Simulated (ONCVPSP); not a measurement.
# Zn: generating and testing an ONCV potential

Do these settings give a usable potential? It is generated, then checked for transferability, scattering, ghosts and hardness.

Program: ONCVPSP 4.0.1.1 (patched build). Reference atom: PBE, scalar-relativistic, spherical and spin-unpolarised. All values are calculated.

### Step 1. Starting point

The settings as typed:

| Item | Value |
| --- | --- |
| element | zinc (Zn, Z = 30) |
| type | optimised norm-conserving Vanderbilt (ONCV) |
| frozen core | [Ne] 3s2 |
| valence charge | 18 |
| reference configuration | 3p6 3d10 4s2 |
| partial waves | 4s: rc 2.20 bohr, ncon 4, nbas 7, qcut 2.5 1/bohr, 3 projectors, debl 0.5 Ha; 3p: rc 0.85 bohr, ncon 3, nbas 6, qcut 15.4 1/bohr, 1 projector; 3d: rc 1.05 bohr, ncon 3, nbas 7, qcut 12.1 1/bohr, 2 projectors, debl 3.8 Ha |
| local potential | polynomial inside 0.70 bohr (lpopt 5, dvloc0 1 Ha) |
| core correction | Teter function, fcfact 5.25, rcfact 1.7 |

The outer shells as boxes (Hund's rule for the drawing; the calculation is spin-unpolarised):

```
[Ne] core
3s [↑↓]
3p [↑↓][↑↓][↑↓]
3d [↑↓][↑↓][↑↓][↑↓][↑↓]
4s [↑↓]
```

### Step 2. Generating the potential

Zn.dat reads:

```
# ATOM AND REFERENCE CONFIGURATION
# atsym  z   nc   nv     iexc    psfile
  Zn 30.00    4    3        4      upf
#
#   n    l    f
    1    0    2.00
    2    0    2.00
    2    1    6.00
    3    0    2.00
    3    1    6.00
    3    2   10.00
    4    0    2.00
#
# PSEUDOPOTENTIAL AND OPTIMIZATION
# lmax
    2
#
#   l,   rc,      ep,       ncon, nbas, qcut
    0    2.20    0.00    4    7    2.50
    1    0.85    0.00    3    6   15.40
    2    1.05    0.00    3    7   12.10
#
# LOCAL POTENTIAL
# lloc, lpopt,  rc(5),   dvloc0
    4    5    0.70    1.00
#
# VANDERBILT-KLEINMAN-BYLANDER PROJECTORs
# l, nproj, debl
    0    3    0.50
    1    1    0.60
    2    2    3.80
#
# MODEL CORE CHARGE
# icmod, fcfact, rcfact
    3    5.25    1.70
#
# LOG DERIVATIVE ANALYSIS
# epsh1, epsh2, depsh
   -5.00    5.00    0.04
#
# OUTPUT GRID
# rlmax, drl
    6.00    0.01
#
# TEST CONFIGURATIONS
# ncnf
    4
# nvcnf
#   n    l    f
    3
    3    1    6.00
    3    2   10.00
    4    0    1.00
#
    3
    3    1    6.00
    3    2   10.00
    4    0    0.00
#
    3
    3    1    6.00
    3    2    9.00
    4    0    0.00
#
    4
    3    1    6.00
    3    2   10.00
    4    0    0.00
    4    1    1.00
#
```

Started as:

```bash
$ oncvpsp.x < Zn.dat > Zn.out
```

Output in Zn.out (without the consistency checks and plot data):

```text
ONCVPSP  (Optimized Norm-Conservinng Vanderbilt PSeudopotential)
scalar-relativistic version 4.0.1.1, modified

#   n    l    f        energy (Ha)
    1    0    2.00    -3.5006446E+02
    2    0    2.00    -4.2567923E+01
    2    1    6.00    -3.6897366E+01
    3    0    2.00    -4.7492011E+00
    3    1    6.00    -3.0649849E+00
    3    2   10.00    -3.7265387E-01
    4    0    2.00    -2.1971926E-01

Reference configufation results
  iterations    29
  all-electron total energy (Ha)   -1.79601874D+03

Begin loop to  construct optimized pseudo wave functions
and semi-local pseudopoentials for all angular momenta

   Wellstate for l =  0  n =  5
     eigenvalue =   0.2803
     asymptotic potential =   0.7803
     half-point radius =  6.3556

   Wellstate for l =  0  n =  6
     eigenvalue =   0.7803
     asymptotic potential =   1.2803
     half-point radius =  6.7144

Calculating optimized projector #   1

 for l=   0

    Fraction of norm inside rc  0.386603
    Optimizing pswf for qcut=   2.49 a_B^-1,  ecut=   3.11 Ha
    Residual kinetic energy error=  7.62D-03 Ha

    Energy error per electron        Cutoff
         Ha          eV             Ha
         0.01000     0.27211        2.74
         0.00100     0.02721       16.62
         0.00010     0.00272       23.99
         0.00001     0.00027       28.10

Calculating optimized projector #   2

 for l=   0

    Fraction of norm inside rc  0.165379
    Optimizing pswf for qcut=   2.49 a_B^-1,  ecut=   3.11 Ha
    Residual kinetic energy error=  7.67D-03 Ha

    Energy error per electron        Cutoff
         Ha          eV             Ha
         0.01000     0.27211        2.78
         0.00100     0.02721        8.20
         0.00010     0.00272       20.21
         0.00001     0.00027       33.95

Calculating optimized projector #   3

 for l=   0

    Fraction of norm inside rc  0.112885
    Optimizing pswf for qcut=   2.49 a_B^-1,  ecut=   3.11 Ha
    Residual kinetic energy error=  1.40D-02 Ha

    Energy error per electron        Cutoff
         Ha          eV             Ha
         0.01000     0.27211        3.42
         0.00100     0.02721        8.08
         0.00010     0.00272       14.91
         0.00001     0.00027       34.81

Calculating optimized projector #   1

 for l=   1

    Fraction of norm inside rc  0.729835
    Optimizing pswf for qcut=  15.38 a_B^-1,  ecut= 118.31 Ha
    Residual kinetic energy error=  1.61D-06 Ha

    Energy error per electron        Cutoff
         Ha          eV             Ha
         0.01000     0.27211       37.44
         0.00100     0.02721       48.26
         0.00010     0.00272       87.32
         0.00001     0.00027      103.14

   Wellstate for l =  2  n =  5
     eigenvalue =   3.4273
     asymptotic potential =   3.9273
     half-point radius =  2.6114

Calculating optimized projector #   1

 for l=   2

    Fraction of norm inside rc  0.704106
    Optimizing pswf for qcut=  12.12 a_B^-1,  ecut=  73.44 Ha
    Residual kinetic energy error=  2.98D-04 Ha

    Energy error per electron        Cutoff
         Ha          eV             Ha
         0.01000     0.27211       58.88
         0.00100     0.02721       68.31
         0.00010     0.00272      156.11

Calculating optimized projector #   2

 for l=   2

    Fraction of norm inside rc  0.063601
    Optimizing pswf for qcut=  12.12 a_B^-1,  ecut=  73.44 Ha
    Residual kinetic energy error=  5.48D-04 Ha

    Energy error per electron        Cutoff
         Ha          eV             Ha
         0.01000     0.27211       58.80
         0.00100     0.02721       70.49
         0.00010     0.00272      137.45
         0.00001     0.00027      232.02

Construct Vanderbilt / Kleinmman-Bylander projectors

B matrix Hermiticity error, ll=   0
   1   2    1.6473E-05
   1   3   -3.2993E-05
   2   3    1.3251E-05

  Orthonormal projector coefficients  1.4136E+02  1.2405E+01  1.3423E+00

B matrix Hermiticity error, ll=   2
   1   2   -4.8280E-04

  Orthonormal projector coefficients -9.1387E+00 -4.1387E+00

Model core correction analysis
  based on d2Exc/dn_idn_j

d2excae - all-electron derivatives

   -3.956075D-02   -2.971718D-02   -2.123797D-03
   -2.971738D-02   -2.747084D-02   -6.134413D-03
   -2.123548D-03   -6.133193D-03   -3.284590D-02

d2excps - pseudofunction derivatives with no core correction

   -4.477789D-02   -3.510035D-02   -2.192642D-03
   -3.510061D-02   -3.115304D-02   -6.307331D-03
   -2.192382D-03   -6.306050D-03   -3.263402D-02

rms 2nd derivative error    3.314095E-03

rmatch, rhocmatch    0.3570   67.7973

Teter function model core charge with specified parameters

d2excps - pseudofunction derivatives with core correction

   -3.717587D-02   -3.128889D-02   -2.110473D-03
   -3.128898D-02   -2.893595D-02   -6.272564D-03
   -2.110209D-03   -6.271283D-03   -3.263303D-02

rms 2nd derivative error    1.195279E-03

Pseudoatom total energy -172.379742

Diagnostic tests using Vanderbilt-Kleinman-Bylander pseudopotentials
  1 or more projectors used as specified by nproj input data

   l    rcore       rmatch      e in        delta e   norm test  slope test

   0   2.2002334   2.2670372  -0.2197193  -0.0000008   1.0000202   1.0000334
   0   2.2002334   2.2670372   0.2802807   0.0000004   1.0000780   1.0000780
   0   2.2002334   2.2670372   0.7802807   0.0000002   1.0001168   1.0001168

   1   0.8550427   0.8810036  -3.0649849  -0.0000698   0.9999884   1.0000385

   2   1.0541857   1.0861931  -0.3726539  -0.0002284   1.0000733   0.9998448
   2   1.0541857   1.0861931   3.4273461  -0.0001012   1.0004888   1.0004888

 Testing for bound ghosts
   n   l    E NL Schr. Eq   E Basis Diag.   E Cutoff

       0                       -5.754387     53.88  WARNING - GHOST(-)
   1   0       -0.219720       -0.215535     53.88

   2   1       -3.065055       -3.063717    135.47

   3   2       -0.372882       -0.362450    232.24

 Testing for highly-localized positive-energy ghosts
       l    <radius>/rc     E Basis Diag.   E Cutoff

       0        0.417476       21.061783     53.88  WARNING - GHOST(+)

       0        0.420263      165.484251     53.88  WARNING - GHOST(+)

Test configuration 0

   n   l     f        eae           eps        diff
   1   0  2.0000 -350.06445616
   2   0  2.0000  -42.56792348
   2   1  6.0000  -36.89736575
   3   0  2.0000   -4.74920109
   3   1  6.0000   -3.06498485   -3.06505470   -6.98D-05
   3   2 10.0000   -0.37265387   -0.37288230   -2.28D-04
   4   0  2.0000   -0.21971926   -0.21972001   -7.57D-07

    Total energies and differences
      AE_ref= -1.79601874D+03  AE_tst= -1.79601874D+03  dif=  0.00D+00
      PS_ref= -1.72379742D+02  PS_tst= -1.72379742D+02  dif=  1.14D-13
      PSP excitation error= -1.14D-13

Test configuration 1

   n   l     f        eae           eps        diff
   1   0  2.0000 -350.42135238
   2   0  2.0000  -42.91734076
   2   1  6.0000  -37.24740084
   3   0  2.0000   -5.10449800
   3   1  6.0000   -3.42081080   -3.42008559    7.25D-04
   3   2 10.0000   -0.72618666   -0.72667700   -4.90D-04
   4   0  1.0000   -0.51441851   -0.51468567   -2.67D-04

    Total energies and differences
      AE_ref= -1.79601874D+03  AE_tst= -1.79565534D+03  dif=  3.63D-01
      PS_ref= -1.72379742D+02  PS_tst= -1.72016204D+02  dif=  3.64D-01
      PSP excitation error= -1.37D-04

Test configuration 2

   n   l     f        eae           eps        diff
   1   0  2.0000 -350.83756540
   2   0  2.0000  -43.32207430
   2   1  6.0000  -37.65307431
   3   0  2.0000   -5.51656336
   3   1  6.0000   -3.83325218   -3.83199304    1.26D-03
   3   2 10.0000   -1.13393886   -1.13540829   -1.47D-03

    Total energies and differences
      AE_ref= -1.79601874D+03  AE_tst= -1.79497759D+03  dif=  1.04D+00
      PS_ref= -1.72379742D+02  PS_tst= -1.71337708D+02  dif=  1.04D+00
      PSP excitation error= -8.81D-04

Test configuration 3

   n   l     f        eae           eps        diff
   1   0  2.0000 -351.62881192
   2   0  2.0000  -44.13272502
   2   1  6.0000  -38.46184034
   3   0  2.0000   -6.28704514
   3   1  6.0000   -4.59603184   -4.59693347   -9.02D-04
   3   2  9.0000   -1.86385530   -1.86430585   -4.51D-04

    Total energies and differences
      AE_ref= -1.79601874D+03  AE_tst= -1.79348800D+03  dif=  2.53D+00
      PS_ref= -1.72379742D+02  PS_tst= -1.69846863D+02  dif=  2.53D+00
      PSP excitation error= -2.14D-03

Test configuration 4

   n   l     f        eae           eps        diff
   1   0  2.0000 -350.48922911
   2   0  2.0000  -42.98114399
   2   1  6.0000  -37.31139262
   3   0  2.0000   -5.17234437
   3   1  6.0000   -3.48873551   -3.48696765    1.77D-03
   3   2 10.0000   -0.79188473   -0.79256792   -6.83D-04
   4   1  1.0000   -0.31912637   -0.31958161   -4.55D-04

    Total energies and differences
      AE_ref= -1.79601874D+03  AE_tst= -1.79542293D+03  dif=  5.96D-01
      PS_ref= -1.72379742D+02  PS_tst= -1.71783776D+02  dif=  5.96D-01
      PSP excitation error= -1.52D-04
```

Run time: 4.8 s. Hardware: 1 thread of Neoverse-N1, shared host.

Partial waves on a coarse radial grid (AE all-electron, PS pseudo):

```csv
r (bohr),3p AE,3p PS
0.110,-0.6688,0.1140
0.220,-0.2161,0.4123
0.330,0.5596,0.7822
0.440,1.0687,1.0904
0.550,1.2637,1.2472
0.660,1.2499,1.2432
0.770,1.1291,1.1287
0.880,0.9684,0.9684
0.990,0.8041,0.8042
1.100,0.6537,0.6538
1.210,0.5238,0.5238
1.320,0.4155,0.4155
1.430,0.3270,0.3270
1.540,0.2560,0.2560
1.650,0.1995,0.1995
1.760,0.1550,0.1550
1.870,0.1201,0.1201
1.980,0.0929,0.0929
2.090,0.0717,0.0717
2.200,0.0553,0.0553
2.310,0.0426,0.0426
2.420,0.0327,0.0327
2.530,0.0252,0.0252
2.640,0.0193,0.0193
2.750,0.0148,0.0148
2.860,0.0114,0.0114
```

Densities times 4π (e/bohr³); a dash where the program caps the true core:

```csv
r (bohr),pseudo valence,true core,model core
0.110,7.263,–,320.7
0.330,60.25,103.8,135.8
0.550,72.83,13.53,20.36
0.770,31.98,4.534,0.5061
0.990,10.77,1.177,0.007087
1.210,4.242,0.2741,2.308e-06
1.430,1.901,0.0615,0.0001076
1.650,0.9967,0.01367,3.512e-05
1.870,0.5935,0.00304,0
2.090,0.3798,0.00068,0
2.310,0.2536,0.000153,0
2.530,0.1738,3.469e-05,0
2.750,0.1209,7.945e-06,0
```

### Step 3. Transferability, from the output's test configurations

Excitation and ionisation energies from 3p6 3d10 4s2, with the error of the potential.

| valence configuration | charge | ΔE all-electron (eV) | error AE − PS (meV) |
| --- | --- | --- | --- |
| 3p6 3d10 4s1 | +1 | 9.889 | -3.7 |
| 3p6 3d10 4s0 | +2 | 28.331 | -24 |
| 3p6 3d9 4s0 | +3 | 68.865 | -58 |
| 3p6 3d10 4s0 4p1 | +1 | 16.213 | -4.1 |

### Step 4. Logarithmic derivatives

Taken from the files of the generation run. The phase is arctan(r·R′/R) of the radial function R, unwrapped, with energies in Ha. A pole is an energy at which the radial function vanishes at the test radius. The pseudo phase is shifted by a multiple of π to meet the all-electron one at the reference energy. Levels narrower than the energy grid can be missing from the poles. The last column is the largest difference on the grid between −0.5 and +0.5 Ha.

| channel | radius (bohr) | reference (Ha) | poles AE | poles PS | window around the reference with phases within 0.05 rad (Ha) | largest difference near zero (rad) |
| --- | --- | --- | --- | --- | --- | --- |
| s | 2.23 | -0.22 | -4.72, 1.04 | 1.04 | above -4.7 | 0.000 |
| p | 0.87 | -3.06 | 0.99 | 0.92 | the whole range | 0.003 |
| d | 1.07 | -0.37 | 1.20 | 1.20 | the whole range | 0.000 |

Phases (rad) along the scan:

```csv
E (Ha),p AE,p PS,s AE,s PS
-4.96,-0.492,-0.496,1.390,-1.748
-4.48,-0.727,-0.730,-1.757,-1.760
-4.00,-0.915,-0.915,-1.774,-1.775
-3.52,-1.058,-1.059,-1.794,-1.795
-3.04,-1.169,-1.169,-1.820,-1.821
-2.56,-1.255,-1.255,-1.857,-1.857
-2.08,-1.324,-1.324,-1.912,-1.912
-1.60,-1.380,-1.381,-2.009,-2.009
-1.12,-1.427,-1.428,-2.226,-2.226
-0.64,-1.467,-1.468,-2.940,-2.940
-0.16,-1.502,-1.504,-4.107,-4.107
0.32,-1.533,-1.535,-4.503,-4.503
0.80,-1.560,-1.564,-4.659,-4.659
1.28,-1.586,-1.591,-4.758,-4.758
1.76,-1.610,-1.616,-4.850,-4.850
2.24,-1.633,-1.640,-4.976,-4.976
2.72,-1.655,-1.663,-5.260,-5.264
3.20,-1.677,-1.687,-6.346,-6.384
3.68,-1.698,-1.710,-7.339,-7.361
4.16,-1.720,-1.734,-7.591,-7.607
4.64,-1.743,-1.760,-7.695,-7.710
```

### Step 5. Convergence and ghost test

From the same output: the cutoffs (Ha) at which the residual kinetic energy of the hardest occupied pseudo-wave falls to 1 and 0.1 mHa per electron are 68 Ha and 156 Ha.

The program's own ghost test: GHOST(-) flagged for s at -156.6 eV; GHOST(+) flagged for s at 573.1 eV, s at 4503.1 eV.

Cutoff (Ha) at which the first wave of each channel reaches a given error (Ha per electron):

```csv
error,s,p,d
1.0e-02,2.7,37.4,58.9
3.2e-03,5.0,42.2,63.5
1.0e-03,16.6,48.3,68.3
3.2e-04,21.5,75.3,74.3
1.0e-04,24.0,87.3,156.1
3.2e-05,26.1,95.7,227.8
```

### Step 6. Summary of results

```
                                                quantity                                                  value
  cutoffs for 1 and 0.1 mHa per electron, occupied waves                                       68 Ha and 156 Ha
                                            bound ghosts                                        s at -156.58 eV
                                          GHOST(+) flags  s at 573 eV (1 near or above the test basis's cutoff)
                            largest test error (AE − PS)                               -58 meV, for 3p6 3d9 4s0
largest phase difference near zero energy, channels read                                              0.003 rad
 rms error of d²Exc/dn², without and with the model core                                      3.31 and 1.20 mHa
```

What this shows: It has a bound ghost (s), a state that the atom doesn't have, and that rules the file out. By total energies transferability is fair: the largest error is 58 meV on 68.9 eV, for 3p6 3d9 4s0. That test lies far up in energy; among those under 40 eV, nearer to bonding, the largest error is 24 meV. The potential is very hard: the looser tolerance needs 68 Ha. At the looser tolerance the 3d wave is the slowest; 3p needs 48 Ha. Near zero energy the phases of the channels with partial waves agree within 0.003 rad. The program also flags highly localised states, GHOST(+) (s). These are tests on the free atom; a crystal test is still owed.
